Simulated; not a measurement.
# Li + LiBr (Li₂Br) radical: an exchange reaction of three atoms

Aim: map the energy of Li + LiBr (the system Li + BrLi), spin multiplicity 2 over two coordinates, and find its wells, ridges and stiffness.

Method: UKS CAM-B3LYP-D4/def2-TZVPD; program: unnamed code.

## (1) Reference: Li radical by itself

Contents of input.yaml:

```yaml
crystal:
  periodic: [false, false, false]
  atoms:
    - { symbol: Li, position_ang: [0.0, 0.0, 0.0] }
magnetization:
  spin_polarized: true
  initial_magnetization: 1
basis:
  gaussian: { orbitals: def2-TZVPD }
hamiltonian:
  xc: { name: CAM-B3LYP }
```

Launch:

```console
> dft run input.yaml --threads 1 --pin off --max-ram 2560MiB --backend cpu --events-out ev --progress --plain --runs-dir out
```

The program printed:

```text
Warning: RAYON_NUM_THREADS=1 ignored (pool sized by the plan → 1); use --threads N
Engine: dft, aarch64-unknown-linux-gnu
Functional definition: CAM-B3LYP
  parameter alpha = 0.19
  parameter beta = 0.46
  parameter omega = 0.33/bohr
  parameter ac = 0.81
  exchange = (1 - alpha - beta)*b88_x + beta*b88_x_sr(omega) + alpha*exact_x + beta*exact_x_lr(omega)
  correlation = (1 - ac)*vwn5_c + ac*lyp_c
132 factors; their error is unknown
37 factors; integrals over basis functions are off by at most 3.0e-5 eV
mean field evaluation 1: about -203.2870 eV, gradient 6.6e-1 eV
mean field evaluation 2: about -203.3021 eV, gradient 2.2e-1 eV
mean field evaluation 4: about -203.3044 eV, gradient 2.8e-2 eV
mean field evaluation 8: about -203.3044 eV, gradient 9.4e-5 eV
mean field -203.30435639 eV, -7.4712972926 hartree, gradient 6.3e-6 eV, S^2 0.750010; 0 other end points of the search recorded, 0 dependent functions left out
reference -203.30443844 eV, -7.4713003078 hartree; 2, 1 occupied and 15, 16 virtual orbitals, 132 factors
Total energy: -203.30443844 eV, -7.4713003078 hartree
```

It took 0.36 s on 1 thread of Arm Neoverse V1, shared host; peak memory 0.068 GiB.

## (2) The part LiBr alone

Contents of input.yaml:

```yaml
crystal:
  periodic: [false, false, false]
  atoms:
    - { symbol: Li, position_ang: [0.0, 0.0, 0.0] }
    - { symbol: Br, position_ang: [2.48, 0.0, 0.0] }
basis:
  gaussian: { orbitals: def2-TZVPD }
hamiltonian:
  xc: { name: CAM-B3LYP }
  dispersion: d4
output:
  forces: true
relax:
  f_tol: 0.003
  max_steps: 120
```

Launch:

```console
> dft run input.yaml --threads 1 --pin off --max-ram 2560MiB --backend cpu --events-out ev --progress --plain --runs-dir out
```

The program printed, cut to the lines that bear on the results:

```text
Warning: RAYON_NUM_THREADS=1 ignored (pool sized by the plan → 1); use --threads N
[...]
[... 1 set-up line as earlier in the session ...]
[...]
621 factors; their error is unknown
206 factors; integrals over basis functions are off by at most 4.0e-5 eV
[...]
mean field -70255.97113685 eV, -2581.8593180715 hartree, gradient 3.6e-5 eV, S^2 0.000000; 0 other end points of the search recorded, 0 dependent functions left out
[...]
reference -70255.97124307 eV, -2581.8593219752 hartree; 19, 19 occupied and 55, 55 virtual orbitals, 621 factors
relax step   1: F+E_penalty+E_count = -70255.98322913 eV  Δ(F+E_penalty+E_count) = +0.000e0 eV  max|allowed force component| = 1.361e0 eV/Å  Δτ_max = 0.0000 Å  (30 SCF iters, accepted)
[...]
relax step   3: F+E_penalty+E_count = -70256.24062241 eV  Δ(F+E_penalty+E_count) = -2.535e-2 eV  max|allowed force component| = 1.208e-2 eV/Å  Δτ_max = 0.0380 Å  (32 SCF iters, accepted)
[...]
relax step   4: F+E_penalty+E_count = -70256.24063192 eV  Δ(F+E_penalty+E_count) = -9.504e-6 eV  max|allowed force component| = 1.973e-4 eV/Å  Δτ_max = 0.0008 Å  (31 SCF iters, accepted)
621 factors; their error is unknown
206 factors; integrals over basis functions are off by at most 4.0e-5 eV
[...]
mean field -70256.22869283 eV, -2581.8687830794 hartree, gradient 2.5e-5 eV, S^2 0.000000; 1 other end points of the search recorded, 0 dependent functions left out
[...]
reference -70256.22879465 eV, -2581.8687868211 hartree; 19, 19 occupied and 55, 55 virtual orbitals, 621 factors
Total energy: -70256.24073373 eV, -2581.8692255744 hartree
Atom 0 at     0.156244     0.000000    -0.000000 Å, force     0.000197     0.000000    -0.000000 eV/Å
Atom 1 at     2.323756    -0.000000     0.000000 Å, force    -0.000197    -0.000000     0.000000 eV/Å
Dipole moment:    -1.491696     0.000000     0.000000 e Å
```

Run time: 9.3 s. Hardware: 1 thread of Arm Neoverse V1, shared host; peak memory 0.16 GiB.

Step by step:

| step | energy from step 1 (eV) | largest force component (eV/Å) |
| --- | --- | --- |
| 1 | 0.0000 | 1.3606 |
| 2 | -0.2320 | 0.6876 |
| 3 | -0.2574 | 0.0121 |
| 4 | -0.2574 | 0.0002 |

The bond:

| bond | before (Å) | after (Å) | change (Å) |
| --- | --- | --- | --- |
| Li1–Br2 | 2.480 | 2.168 | -0.312 |

## (3) Setting up the map

- distance Li1–Li2: 12 values from 2.048 to 4.448 Å
- distance Li2–Br3: 12 values from 1.984 to 4.384 Å

Nothing else is relaxed (the angle Li1–Li2–Br3 is fixed at 160 degrees). Energies count from Li far from the relaxed LiBr (each part in its own basis). Points are written as (first, second).

Of the runs on the grid, 3 are shown in the steps below; the others differ only in the two coordinates.

## (4) Grid point (3.634 Å, 3.833 Å)

Contents of input.yaml:

```yaml
crystal:
  periodic: [false, false, false]
  atoms:
    - { symbol: Li, position_ang: [-3.634, 0.0, 0.0] }
    - { symbol: Li, position_ang: [0.0, 0.0, 0.0] }
    - { symbol: Br, position_ang: [3.601842, 1.310963, 0.0] }
magnetization:
  spin_polarized: true
  initial_magnetization: 1
basis:
  gaussian: { orbitals: def2-TZVPD }
hamiltonian:
  xc: { name: CAM-B3LYP }
  dispersion: d4
output:
  forces: true
```

Launch:

```console
> dft run input.yaml --threads 1 --pin off --max-ram 2560MiB --backend cpu --events-out ev --progress --plain --runs-dir out
```

The program printed, cut to the lines that bear on the results:

```text
Warning: RAYON_NUM_THREADS=1 ignored (pool sized by the plan → 1); use --threads N
[...]
[... 1 set-up line as earlier in the session ...]
[...]
786 factors; their error is unknown
272 factors; integrals over basis functions are off by at most 7.2e-5 eV
[...]
mean field -70457.78266486 eV, -2589.2757549332 hartree, gradient 4.5e-5 eV, S^2 0.750451; 4 other end points of the search recorded, 0 dependent functions left out
[...]
reference -70457.78279007 eV, -2589.2757595346 hartree; 21, 20 occupied and 70, 71 virtual orbitals, 786 factors
Total energy: -70457.94980570 eV, -2589.2818972460 hartree
Atom 0 at    -3.634000     0.000000     0.000000 Å, force     0.263055    -0.003349    -0.000000 eV/Å
Atom 1 at     0.000000     0.000000     0.000000 Å, force     0.706923     0.359771     0.000000 eV/Å
Atom 2 at     3.601842     1.310963     0.000000 Å, force    -0.969979    -0.356422     0.000000 eV/Å
Dipole moment:    -4.291847    -1.036318     0.000000 e Å
```

Wall time 6.4 s (1 thread of Arm Neoverse V1, shared host); peak memory 0.22 GiB.

That is 36.8 kcal/mol from the zero.

## (5) The run at (3.382 Å, 2.246 Å)

Contents of input.yaml:

```yaml
crystal:
  periodic: [false, false, false]
  atoms:
    - { symbol: Li, position_ang: [-3.382, 0.0, 0.0] }
    - { symbol: Li, position_ang: [0.0, 0.0, 0.0] }
    - { symbol: Br, position_ang: [2.11055, 0.768177, 0.0] }
magnetization:
  spin_polarized: true
  initial_magnetization: 1
basis:
  gaussian: { orbitals: def2-TZVPD }
hamiltonian:
  xc: { name: CAM-B3LYP }
  dispersion: d4
output:
  forces: true
```

Launch:

```console
> dft run input.yaml --threads 1 --pin off --max-ram 2560MiB --backend cpu --events-out ev --progress --plain --runs-dir out
```

The program printed, cut to the lines that bear on the results:

```text
Warning: RAYON_NUM_THREADS=1 ignored (pool sized by the plan → 1); use --threads N
[...]
[... 1 set-up line as earlier in the session ...]
[...]
786 factors; their error is unknown
272 factors; integrals over basis functions are off by at most 4.1e-5 eV
[...]
mean field -70459.76930717 eV, -2589.3487626914 hartree, gradient 2.3e-5 eV, S^2 0.750056; 0 other end points of the search recorded, 0 dependent functions left out
[...]
reference -70459.76942995 eV, -2589.3487672038 hartree; 21, 20 occupied and 70, 71 virtual orbitals, 786 factors
Total energy: -70459.81232743 eV, -2589.3503436568 hartree
Atom 0 at    -3.382000     0.000000     0.000000 Å, force     0.042137    -0.004201     0.000000 eV/Å
Atom 1 at     0.000000     0.000000     0.000000 Å, force     0.279624     0.128045    -0.000000 eV/Å
Atom 2 at     2.110550     0.768177     0.000000 Å, force    -0.321761    -0.123844     0.000000 eV/Å
Dipole moment:    -2.389891    -0.459677     0.000000 e Å
```

It took 5.3 s on 1 thread of Arm Neoverse V1, shared host; peak memory 0.23 GiB.

Energy on the map's scale: −6.2 kcal/mol.

## (6) Point (2.048 Å, 2.427 Å)

Contents of input.yaml:

```yaml
crystal:
  periodic: [false, false, false]
  atoms:
    - { symbol: Li, position_ang: [-2.048, 0.0, 0.0] }
    - { symbol: Li, position_ang: [0.0, 0.0, 0.0] }
    - { symbol: Br, position_ang: [2.280634, 0.830083, 0.0] }
magnetization:
  spin_polarized: true
  initial_magnetization: 1
basis:
  gaussian: { orbitals: def2-TZVPD }
hamiltonian:
  xc: { name: CAM-B3LYP }
  dispersion: d4
output:
  forces: true
```

Launch:

```console
> dft run input.yaml --threads 1 --pin off --max-ram 2560MiB --backend cpu --events-out ev --progress --plain --runs-dir out
```

The program printed, cut to the lines that bear on the results:

```text
Warning: RAYON_NUM_THREADS=1 ignored (pool sized by the plan → 1); use --threads N
[...]
[... 1 set-up line as earlier in the session ...]
[...]
786 factors; their error is unknown
272 factors; integrals over basis functions are off by at most 4.1e-5 eV
[...]
mean field -70458.84909401 eV, -2589.3149454818 hartree, gradient 2.8e-5 eV, S^2 0.750205; 0 other end points of the search recorded, 0 dependent functions left out
[...]
reference -70458.84921091 eV, -2589.3149497775 hartree; 21, 20 occupied and 70, 71 virtual orbitals, 786 factors
Total energy: -70458.87177741 eV, -2589.3157790812 hartree
Atom 0 at    -2.048000     0.000000     0.000000 Å, force    -2.099877     0.039372    -0.000000 eV/Å
Atom 1 at     0.000000     0.000000     0.000000 Å, force     3.153904     0.308906     0.000000 eV/Å
Atom 2 at     2.280634     0.830083     0.000000 Å, force    -1.054027    -0.348278     0.000000 eV/Å
Dipole moment:    -2.283911    -0.465075     0.000000 e Å
```

It took 5.4 s on 1 thread of Arm Neoverse V1, shared host; peak memory 0.23 GiB.

That is 15.5 kcal/mol from the zero.

## (7) The map

144 points were computed. Energies in kcal/mol, from Li far from the relaxed LiBr (each part in its own basis):

```csv
"distance Li2–Br3 (Å) ↓, distance Li1–Li2 (Å) →",2.048,2.154,2.310,2.491,2.692,2.909,3.139,3.382,3.634,3.897,4.168,4.448
4.384,68.3,63.3,57.9,53.8,51.1,49.8,49.3,47.3,48.3,50.2,52.4,54.7
4.104,63.4,58.4,52.9,48.8,46.0,44.6,44.0,42.0,42.8,44.7,46.8,49.0
3.833,57.7,52.7,47.2,43.0,40.2,38.8,38.2,36.0,36.8,38.6,40.6,42.7
3.570,51.2,46.2,40.8,36.6,33.8,32.4,31.8,29.6,30.1,31.8,33.8,35.7
3.318,44.1,39.2,33.8,29.6,26.9,25.4,24.9,23.6,23.2,24.6,26.4,28.2
3.075,36.5,31.7,26.3,22.2,19.5,18.0,17.5,17.3,17.2,18.0,19.5,21.1
2.845,28.8,24.0,18.8,14.7,12.0,10.5,9.9,9.9,10.5,11.5,12.8,14.1
2.628,21.5,16.8,11.6,7.6,4.9,3.4,2.8,2.7,3.4,4.4,5.6,6.7
2.427,15.5,10.9,5.9,1.9,−0.7,−2.2,−2.8,−3.1,−2.4,−1.5,−0.4,0.6
2.246,12.1,7.7,2.7,−1.1,−3.8,−5.2,−5.9,−6.2,−5.6,−4.8,−3.8,−2.9
2.090,12.4,8.1,3.3,−0.5,−3.0,−4.5,−5.1,−5.5,−5.0,−4.2,−3.3,−2.5
1.984,15.7,11.4,6.7,3.0,0.5,−0.9,−1.5,−1.9,−1.5,−0.7,0.1,0.9
```

The dipole moment (D) at each point:

```
distance Li2–Br3 (Å) ↓, distance Li1–Li2 (Å) →  2.048  2.154  2.310  2.491  2.692  2.909  3.139  3.382  3.634  3.897  4.168  4.448
                                         4.384   19.3   19.8   20.5   21.4   22.3   23.1   23.8   24.2   24.4   24.5   24.3   24.0
                                         4.104   19.2   19.7   20.3   20.9   21.5   22.0   22.4   22.7   22.8   22.8   22.6   22.3
                                         3.833   18.5   18.9   19.3   19.8   20.2   20.6   20.9   21.1   21.2   21.1   20.9   20.5
                                         3.570   17.4   17.7   18.1   18.5   18.9   19.2   19.4   19.6   19.6   19.5   19.2   18.8
                                         3.318   16.1   16.4   16.7   17.1   17.4   17.7   17.9   18.1   18.0   17.9   17.6   17.2
                                         3.075   14.8   15.0   15.4   15.8   16.1   16.3   16.5   16.6   16.5   16.4   16.0   15.6
                                         2.845   13.5   13.8   14.1   14.5   14.8   15.0   15.1   15.2   15.1   14.9   14.6   14.2
                                         2.628   12.3   12.6   12.9   13.3   13.5   13.8   13.9   13.9   13.8   13.6   13.2   12.8
                                         2.427   11.2   11.5   11.8   12.2   12.4   12.6   12.7   12.7   12.6   12.4   12.0   11.6
                                         2.246   10.2   10.5   10.9   11.2   11.4   11.6   11.7   11.7   11.6   11.3   11.0   10.6
                                         2.090    9.4    9.7   10.1   10.4   10.6   10.8   10.9   10.8   10.7   10.4   10.1    9.7
                                         1.984    8.9    9.2    9.6    9.9   10.1   10.3   10.3   10.3   10.1    9.8    9.5    9.1
```

The largest force on an atom (eV/Å) at each point:

```csv
"distance Li2–Br3 (Å) ↓, distance Li1–Li2 (Å) →",2.048,2.154,2.310,2.491,2.692,2.909,3.139,3.382,3.634,3.897,4.168,4.448
4.384,2.95,2.46,1.90,1.45,1.11,0.88,0.91,0.87,0.79,0.80,0.81,0.82
4.104,3.11,2.62,2.06,1.61,1.26,1.02,1.05,1.00,0.90,0.92,0.93,0.94
3.833,3.25,2.77,2.21,1.75,1.40,1.15,1.18,1.15,1.03,1.05,1.06,1.08
3.570,3.38,2.90,2.35,1.89,1.54,1.29,1.26,1.30,1.16,1.19,1.20,1.22
3.318,3.50,3.02,2.47,2.02,1.67,1.43,1.32,1.33,1.19,1.27,1.30,1.33
3.075,3.59,3.12,2.58,2.13,1.79,1.55,1.43,1.32,1.05,1.07,1.13,1.20
2.845,3.62,3.15,2.62,2.18,1.84,1.60,1.50,1.45,1.41,1.39,1.41,1.45
2.628,3.51,3.05,2.53,2.09,1.76,1.53,1.43,1.38,1.39,1.40,1.42,1.45
2.427,3.17,2.72,2.20,1.76,1.43,1.21,1.11,1.05,1.07,1.09,1.11,1.14
2.246,2.47,2.02,1.50,1.06,0.73,0.51,0.41,0.34,0.36,0.38,0.40,0.43
2.090,2.00,1.59,1.11,0.83,0.85,0.86,0.86,0.87,0.94,0.95,0.92,0.89
1.984,2.00,2.04,2.08,2.12,2.15,2.16,2.16,2.18,2.24,2.25,2.23,2.20
```

## (8) What came out

| quantity | value |
| --- | --- |
| lowest point | (3.382 Å, 2.246 Å), −6.2 kcal/mol |
| highest computed point | (2.048 Å, 4.384 Å), 74.5 kcal/mol above the lowest |
| dipole moment (D) | 8.9 at (2.048 Å, 1.984 Å) to 24.5 at (3.897 Å, 4.384 Å); 11.7 at the lowest point |
| largest force on an atom (eV/Å) | 0.34 at (3.382 Å, 2.246 Å) to 3.62 at (2.048 Å, 2.845 Å); 0.34 at the lowest point |
| time for the whole task | 15 min on 1 thread, shared host |

In words: The lowest computed point is at (3.382 Å, 2.246 Å), −6.2 kcal/mol from Li far from the relaxed LiBr (each part in its own basis). The highest computed point, (2.048 Å, 4.384 Å), lies 74.5 kcal/mol above the lowest. Between some neighbouring points the energy changes steeply; a change of electronic state there was not ruled out.
